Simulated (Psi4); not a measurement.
# BSiH4O2F (SMILES OB(F)O[SiH3]) at HF/3-21G

What is the energy change on altering one bond length of BSiH4O2F at HF/3-21G? 

The results are computed with Psi4 1.11.

1 further run of the same task is left out (it didn't finish).

### Step 1. The molecule

BSiH4O2F: 9 atoms, total charge 0, spin state singlet. As SMILES, `OB(F)O[SiH3]`. Geometry: relaxed at PBE0-D4/def2-TZVP. This is one conformer, not always the lowest.

Bond lengths: O1–B2 1.359 Å, B2–F3 1.334 Å, B2–O4 1.348 Å, O4–Si5 1.655 Å, O1–H6 0.960 Å, Si5–H7 1.480 Å, Si5–H8 1.484 Å, Si5–H9 1.484 Å. Some angles: O1–B2–F3 120.0°, O1–B2–O4 121.1°, F3–B2–O4 118.9°, B2–O4–Si5 131.9°, B2–O1–H6 113.4°, O4–Si5–H7 106.4°, O4–Si5–H8 110.2°, O4–Si5–H9 110.2°, H7–Si5–H8 110.1°, H7–Si5–H9 110.1°.

### Step 2. A single-point energy at HF/3-21G

The input, calc.py:

```python
import psi4

psi4.set_memory('2200 MB')
psi4.set_num_threads(1)
psi4.core.set_output_file('run.log', False)

geom = psi4.geometry("""
0 1
O     -1.614100     0.556700     0.394000
B     -0.395400     1.157100     0.352700
F     -0.277300     2.450800     0.657900
O      0.708900     0.466900     0.006200
Si     0.934200    -1.114900    -0.425000
H     -2.322500     1.149900     0.654100
H      2.381900    -1.273900    -0.690900
H      0.154500    -1.427600    -1.647800
H      0.518200    -2.011000     0.681800
symmetry c1
""")

psi4.set_options({
    'reference': 'rhf',
    'puream': True,
    'e_convergence': 1e-09,
    'd_convergence': 1e-08,
    'scf_type': 'pk',
})

energy_value, wavefunction = psi4.energy('hf/3-21G', return_wfn=True)
psi4.oeprop(wavefunction, 'WIBERG_LOWDIN_INDICES', 'LOWDIN_CHARGES', 'QUADRUPOLE', title='HF')
print('E =', round(energy_value, 9))
for k, v in sorted(psi4.core.scalar_variables().items()):
    print(f'{k:45s} {v:18.10f}')
```

The run is started by

```
$ python calc.py
```

run.log:

```text
[...]
  Running in c1 symmetry.
[...]
  Nuclear repulsion =  222.106225101530924
[...]
  Multiplicity = 1
[...]
  Nalpha       = 24
  Nbeta        = 24
[...]
    Number of basis functions: 57
[...]
   @RHF iter   1:  -562.18093793744367   -1.18732e+00   9.25992e-03 DIIS/ADIIS
[...]
   @RHF iter  11:  -562.29283156976317   -3.52429e-12   5.69494e-09 DIIS
[...]
    Orbital Energies [Eh]
    ---------------------
    Doubly Occupied:
       1A    -68.340239     2A    -26.164241     3A    -20.487306
       4A    -20.465470     5A     -7.683828     6A     -6.145820
       7A     -4.241954     8A     -4.241804     9A     -4.241550
      10A     -1.597864    11A     -1.396432    12A     -1.351900
      13A     -0.812777    14A     -0.762965    15A     -0.733805
      16A     -0.674755    17A     -0.671247    18A     -0.610507
      19A     -0.577275    20A     -0.562230    21A     -0.550356
      22A     -0.530229    23A     -0.468396    24A     -0.462935
[...]
  @RHF Final Energy:  -562.29283156976317
   => Energetics <=
    Nuclear Repulsion Energy =            222.1062251015309243
    One-Electron Energy =               -1221.2463428247885986
    Two-Electron Energy =                 436.8472861534945082
    Total Energy =                       -562.2928315697631660
[...]
 Multipole Moments:
 ------------------------------------------------------------------------------------
     Multipole            Electronic (a.u.)      Nuclear  (a.u.)        Total (a.u.)
 ------------------------------------------------------------------------------------
 L = 1.  Multiply by 2.5417464519 to convert [e a0] to [Debye]
 Dipole X            :         -1.9021158            1.2854045           -0.6167114
 Dipole Y            :          7.2538362           -7.5942871           -0.3404509
 Dipole Z            :          2.1147120           -2.1025089            0.0122032
 Magnitude           :                                                    0.7045485
 L = 2.  Multiply by 1.3450342976 to convert [e a0^2] to [Debye ang]
 Quadrupole XX       :       -203.1290048          177.9560142          -25.1729907
 Quadrupole XY       :        122.0393232         -126.0131556           -3.9738324
[...]
```

The script printed:

```text
E = -562.29283157
CURRENT ENERGY                                   -562.2928315698
CURRENT REFERENCE ENERGY                         -562.2928315698
DD SOLVATION ENERGY                                 0.0000000000
HF KINETIC ENERGY                                 560.9854924705
HF POTENTIAL ENERGY                             -1123.2783240403
HF TOTAL ENERGY                                  -562.2928315698
HF VIRIAL RATIO                                     2.0023304330
NUCLEAR REPULSION ENERGY                          222.1062251015
ONE-ELECTRON ENERGY                             -1221.2463428248
PCM POLARIZATION ENERGY                             0.0000000000
PE ENERGY                                           0.0000000000
SCF ITERATION ENERGY                             -562.2928315698
SCF ITERATIONS                                     11.0000000000
SCF TOTAL ENERGY                                 -562.2928315698
TWO-ELECTRON ENERGY                               436.8472861535
```

Run time: 1.9 s. Hardware: 1 thread of AMD EPYC 7R43 (Zen 3), shared host; peak memory 0.19 GiB.

### Step 3. The distorted shape: energy and forces at HF/3-21G

The input, bfh4o2si.dat:

```
memory 2.2 GB

molecule molecule1 {
  O     -1.224272     0.713041     1.005366
  B     -0.005572     1.313441     0.964066
  F      0.112528     2.607141     1.269266
  O      1.098728     0.623241     0.617566
  Si     1.324028    -0.958559     0.186366
  H     -1.932672     1.306241     1.265466
  H      2.771728    -1.117559    -0.079534
  H      0.154500    -1.427600    -1.647800
  H      0.908028    -1.854659     1.293166
  units angstrom
  symmetry c1
  no_reorient
  no_com
}

set basis 3-21G
set reference rhf
set puream true
set e_convergence 1e-09
set d_convergence 1e-08
set scf_type pk

gradient('hf')
print_variables()
```

The run is started by

```
$ psi4 bfh4o2si.dat bfh4o2si.out -n 1
```

bfh4o2si.out:

```text
[...]
  Running in c1 symmetry.
[...]
  Nuclear repulsion =  219.717760149146329
[...]
  Multiplicity = 1
[...]
  Nalpha       = 24
  Nbeta        = 24
[...]
    Number of basis functions: 57
[...]
   @RHF iter   1:  -562.10399527606967   -1.30547e+00   9.20928e-03 ADIIS/DIIS
[...]
   @RHF iter  11:  -562.21489591113379   -5.57066e-12   6.71050e-09 DIIS
[...]
    Orbital Energies [Eh]
    ---------------------
    Doubly Occupied:
       1A    -68.386903     2A    -26.170053     3A    -20.491444
       4A    -20.481806     5A     -7.691998     6A     -6.183862
       7A     -4.280465     8A     -4.280173     9A     -4.278813
      10A     -1.603504    11A     -1.402733    12A     -1.363972
      13A     -0.819750    14A     -0.765860    15A     -0.738481
      16A     -0.677617    17A     -0.670964    18A     -0.613884
      19A     -0.578337    20A     -0.568186    21A     -0.560706
      22A     -0.529733    23A     -0.481274    24A     -0.378972
[...]
  @RHF Final Energy:  -562.21489591113379
   => Energetics <=
    Nuclear Repulsion Energy =            219.7177601491463292
    One-Electron Energy =               -1215.8663339365568845
    Two-Electron Energy =                 433.9336778762767608
    Total Energy =                       -562.2148959111337945
[...]
 Multipole Moments:
 ------------------------------------------------------------------------------------
     Multipole            Electronic (a.u.)      Nuclear  (a.u.)        Total (a.u.)
 ------------------------------------------------------------------------------------
 L = 1.  Multiply by 2.5417464519 to convert [e a0] to [Debye]
 Dipole X            :        -38.9807697           38.5854031           -0.3953665
 Dipole Y            :        -45.9464772           45.7471080           -0.1993692
 Dipole Z            :        -61.3142155           61.7328210            0.4186054
 Magnitude           :                                                    0.6093384
[...]
  -Total Gradient:
     Atom            X                  Y                   Z
    ------   -----------------  -----------------  -----------------
       1        0.007038233300    -0.002482410229    -0.002893829896
       2       -0.012448582643    -0.002703702458     0.003296808663
       3        0.002372340259    -0.017187496068    -0.005173971785
       4        0.002790915990    -0.000060574659     0.002604577477
       5        0.018294105780     0.030143576426     0.050674483615
       6        0.012035128510     0.003799923973    -0.000661221706
       7        0.004781823436     0.002064234728     0.005021414034
       8       -0.037889161669    -0.014460444574    -0.058824562676
       9        0.003025197041     0.000886892860     0.005956302273
[...]
```

It took 2.3 s on 1 thread of AMD EPYC 7R43 (Zen 3), shared host; peak memory 0.2 GiB.

### Step 4. Outcome

At HF/3-21G:

```
                                                          quantity          value
                                         first shape: total energy  -562.29283 Eh
                                        first shape: dipole moment         1.79 D
                                          first shape: HOMO energy      -12.60 eV
                                          first shape: LUMO energy        4.21 eV
                                        first shape: HOMO–LUMO gap       16.81 eV
                                     distorted shape: total energy  -562.21490 Eh
                                    distorted shape: dipole moment         1.55 D
                                      distorted shape: HOMO energy      -10.31 eV
                                      distorted shape: LUMO energy        2.48 eV
                                    distorted shape: HOMO–LUMO gap       12.79 eV
                         distorted shape: largest force on an atom     3.674 eV/Å
energy change with the Si5–H8 bond stretched from 1.484 to 2.225 Å       2.121 eV
```

**Reading.** With the Si5–H8 bond stretched from 1.484 to 2.225 Å the energy rises by 2.12 eV (49 kcal/mol). The first shape isn't relaxed at this level, so the change isn't measured from a minimum.
